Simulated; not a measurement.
**CH5AlO2 (SMILES C[Al](O)O) at B3LYP/6-31G(d) (spherical functions)**

Aim: the electronic atomisation energy of CH5AlO2 at B3LYP/6-31G* (spherical functions), from 5 runs. 

The results are computed with an electronic-structure code.

65 further runs of the same task are left out: 65 set aside as unsound or not needed.

### Step 1. The structure to begin with

CH5AlO2: 9 atoms, total charge 0, spin state singlet. As SMILES, `C[Al](O)O`. The shape is that of a PBE0-D4/def2-TZVP optimisation. This is one conformer, not always the lowest.

Bond lengths: C1–Al2 1.933 Å, Al2–O3 1.698 Å, Al2–O4 1.698 Å, C1–H5 1.093 Å, C1–H6 1.092 Å, C1–H7 1.094 Å, O3–H8 0.954 Å, O4–H9 0.955 Å. Some angles: C1–Al2–O3 118.6°, C1–Al2–O4 119.1°, O3–Al2–O4 122.3°, Al2–C1–H5 111.1°, Al2–C1–H6 111.7°, Al2–C1–H7 110.8°, Al2–O3–H8 125.6°, Al2–O4–H9 125.4°, H5–C1–H6 108.4°, H5–C1–H7 106.8°.

### Step 2. A single-point energy at B3LYP/6-31G(d) (spherical functions)

Contents of input.yaml:

```yaml
crystal:
  periodic: [false, false, false]
  atoms:
    - {symbol: C, position_ang: [-0.025110, 1.109820, -1.034090]}
    - {symbol: Al, position_ang: [-0.001290, -0.302910, 0.285630]}
    - {symbol: O, position_ang: [0.957740, -1.672870, -0.006720]}
    - {symbol: O, position_ang: [-0.933740, -0.131550, 1.694140]}
    - {symbol: H, position_ang: [-0.226970, 0.712350, -2.032300]}
    - {symbol: H, position_ang: [-0.780650, 1.863510, -0.803740]}
    - {symbol: H, position_ang: [0.945840, 1.611200, -1.084700]}
    - {symbol: H, position_ang: [1.048330, -2.422320, 0.577320]}
    - {symbol: H, position_ang: [-0.984140, -0.767250, 2.404460]}
basis:
  gaussian: {orbitals: 6-31G_st_-spherical.json}
hamiltonian: {xc: {name: B3LYP}}
accuracy: high
output: {orbitals: {seedname: orbitals}}
```

The basis set 6-31G* is read from a file made from the Basis Set Exchange's data (not shown).

The run is started by

```
$ dft run input.yaml --threads 1 --pin off --max-ram 3480MiB --events-out events.jsonl --progress --plain --runs-dir runs
```

What it wrote:

```text
Warning: RAYON_NUM_THREADS=1 ignored (pool sized by the plan → 1); use --threads N
Functional definition: B3LYP
  name "B3LYP"
  parameter a0 = 0.2
  parameter ax = 0.72
  parameter ac = 0.81
  exchange = (1 - a0 - ax)*slater_x + ax*b88_x + a0*exact_x
  correlation = (1 - ac)*vwn_rpa_c + ac*lyp_c
1561 factors; integrals over basis functions are off by at most 4.5e-9 eV
mean field evaluation 1: about -11798.2143 eV, gradient 8.6e1 eV
mean field evaluation 2: about -11777.0380 eV, gradient 1.3e2 eV
mean field evaluation 4: about -11812.1466 eV, gradient 5.6e0 eV
mean field evaluation 8: about -11812.3712 eV, gradient 1.7e-1 eV
mean field evaluation 16: about -11812.3713 eV, gradient 7.0e-6 eV
mean field -11812.37126106 eV, -434.0966371311 hartree, gradient 5.2e-8 eV, S^2 0.000000; 0 other end points of the search recorded, 0 dependent functions left out
reference -11812.37130288 eV, -434.0966386678 hartree; 20, 20 occupied and 50, 50 virtual orbitals, 1561 factors
Total energy: -11812.37130288 eV, -434.0966386678 hartree
```

Run time: 3.6 s. Hardware: 1 thread of AMD EPYC 9R14 (Zen 4), shared host; peak memory 0.23 GiB.

### Step 3. The Al atom, same level

Contents of in.yaml:

```yaml
basis:
  gaussian:
    orbitals: 6-31G_st_-spherical.json
crystal:
  periodic: [false, false, false]
  atoms:
    - symbol: Al
      position_ang: [0.000000, 0.000000, 0.000000]
total_charge: 0
magnetization:
  spin_polarized: true
  initial_magnetization: 1
hamiltonian:
  xc: {name: B3LYP}
accuracy: high
```

The basis set 6-31G* is read from a file made from the Basis Set Exchange's data (not shown).

The run is started by

```
$ dft run in.yaml --threads 1 --pin off --max-ram 3480MiB --events-out events.jsonl --progress --plain --runs-dir runs
```

What it wrote:

```text
Warning: RAYON_NUM_THREADS=1 ignored (pool sized by the plan → 1); use --threads N
[... 7 set-up lines as earlier in the session ...]
140 factors; integrals over basis functions are off by at most 3.7e-9 eV
mean field evaluation 1: about -6595.0986 eV, gradient 1.4e0 eV
mean field evaluation 2: about -6595.1270 eV, gradient 3.0e-1 eV
mean field evaluation 4: about -6595.1290 eV, gradient 8.2e-2 eV
mean field evaluation 8: about -6595.1290 eV, gradient 6.5e-5 eV
mean field evaluation 16: about -6595.1305 eV, gradient 6.3e-2 eV
mean field -6595.12904725 eV, -242.3665221476 hartree, gradient 8.4e-8 eV, S^2 0.752145; 1 other end points of the search recorded, 0 dependent functions left out
reference -6595.12906861 eV, -242.3665229324 hartree; 7, 6 occupied and 11, 12 virtual orbitals, 140 factors
Total energy: -6595.12906861 eV, -242.3665229324 hartree
```

It took 0.7 s on 1 thread of AMD EPYC 9R14 (Zen 4), shared host; peak memory 0.1 GiB.

### Step 4. The C atom

Contents of run.yaml:

```yaml
crystal:
  periodic: [false, false, false]
  atoms:
    - {symbol: C, position_ang: [0.000000, 0.000000, 0.000000]}
basis:
  gaussian: {orbitals: 6-31G_st_-spherical.json}
magnetization: {spin_polarized: true, initial_magnetization: 2}
hamiltonian: {xc: {name: B3LYP}}
accuracy: high
```

The basis set 6-31G* is read from a file made from the Basis Set Exchange's data (not shown).

The run is started by

```
$ dft run run.yaml --threads 1 --pin off --max-ram 3480MiB --events-out events.jsonl --progress --plain --runs-dir runs
```

What it wrote:

```text
Warning: RAYON_NUM_THREADS=1 ignored (pool sized by the plan → 1); use --threads N
[... 7 set-up lines as earlier in the session ...]
96 factors; integrals over basis functions are off by at most 1.1e-9 eV
mean field evaluation 1: about -1029.7320 eV, gradient 3.6e0 eV
mean field evaluation 2: about -1029.7994 eV, gradient 1.0e0 eV
mean field evaluation 4: about -1029.8062 eV, gradient 2.3e-1 eV
mean field evaluation 8: about -1029.8066 eV, gradient 6.7e-6 eV
mean field -1029.80656969 eV, -37.8446934081 hartree, gradient 9.8e-9 eV, S^2 2.001951; 0 other end points of the search recorded, 0 dependent functions left out
reference -1029.80658741 eV, -37.8446940593 hartree; 4, 2 occupied and 10, 12 virtual orbitals, 96 factors
Total energy: -1029.80658741 eV, -37.8446940593 hartree
```

Wall time 0.22 s (1 thread of AMD EPYC 9R14 (Zen 4), shared host).

### Step 5. The H atom

Contents of run.yaml:

```yaml
basis:
  gaussian: {orbitals: "6-31G*"}
crystal:
  periodic: [false, false, false]
  atoms:
    - {symbol: H, position_ang: [0.000000, 0.000000, 0.000000]}
magnetization: {spin_polarized: true, initial_magnetization: 1}
hamiltonian: {xc: {name: B3LYP}}
accuracy: high
```

Run the same way, it converges to -0.50027 Eh (log not shown).

### Step 6. The O atom, same level

Contents of input.yaml:

```yaml
crystal:
  periodic: [false, false, false]
  atoms:
    - {symbol: O, position_ang: [0.000000, 0.000000, 0.000000]}
basis:
  gaussian:
    orbitals: 6-31G_st_-spherical.json
total_charge: 0
magnetization:
  spin_polarized: true
  initial_magnetization: 2
hamiltonian:
  xc: {name: B3LYP}
accuracy: high
```

The basis set 6-31G* is read from a file made from the Basis Set Exchange's data (not shown).

Run the same way, it converges to -75.05940 Eh (log not shown).

### Step 7. Outcome

Level: B3LYP/6-31G* (spherical functions).

| quantity | value |
| --- | --- |
| molecule: total energy | -434.09664 Eh |
| molecule: HOMO energy | -8.11 eV |
| molecule: LUMO energy | -0.07 eV |
| molecule: HOMO–LUMO gap | 8.05 eV |
| Al atom: total energy | -242.36652 Eh |
| Al atom: ⟨S²⟩ | 0.752 |
| C atom: total energy | -37.84469 Eh |
| C atom: ⟨S²⟩ | 2.002 |
| H atom: total energy | -0.50027 Eh |
| H atom: ⟨S²⟩ | 0.750 |
| O atom: total energy | -75.05940 Eh |
| O atom: ⟨S²⟩ | 2.002 |
| electronic atomisation energy | 34.429 eV |

What this shows: Taking the molecule apart into free atoms costs 34.43 eV (794 kcal/mol), before zero-point energy and without spin-orbit coupling.
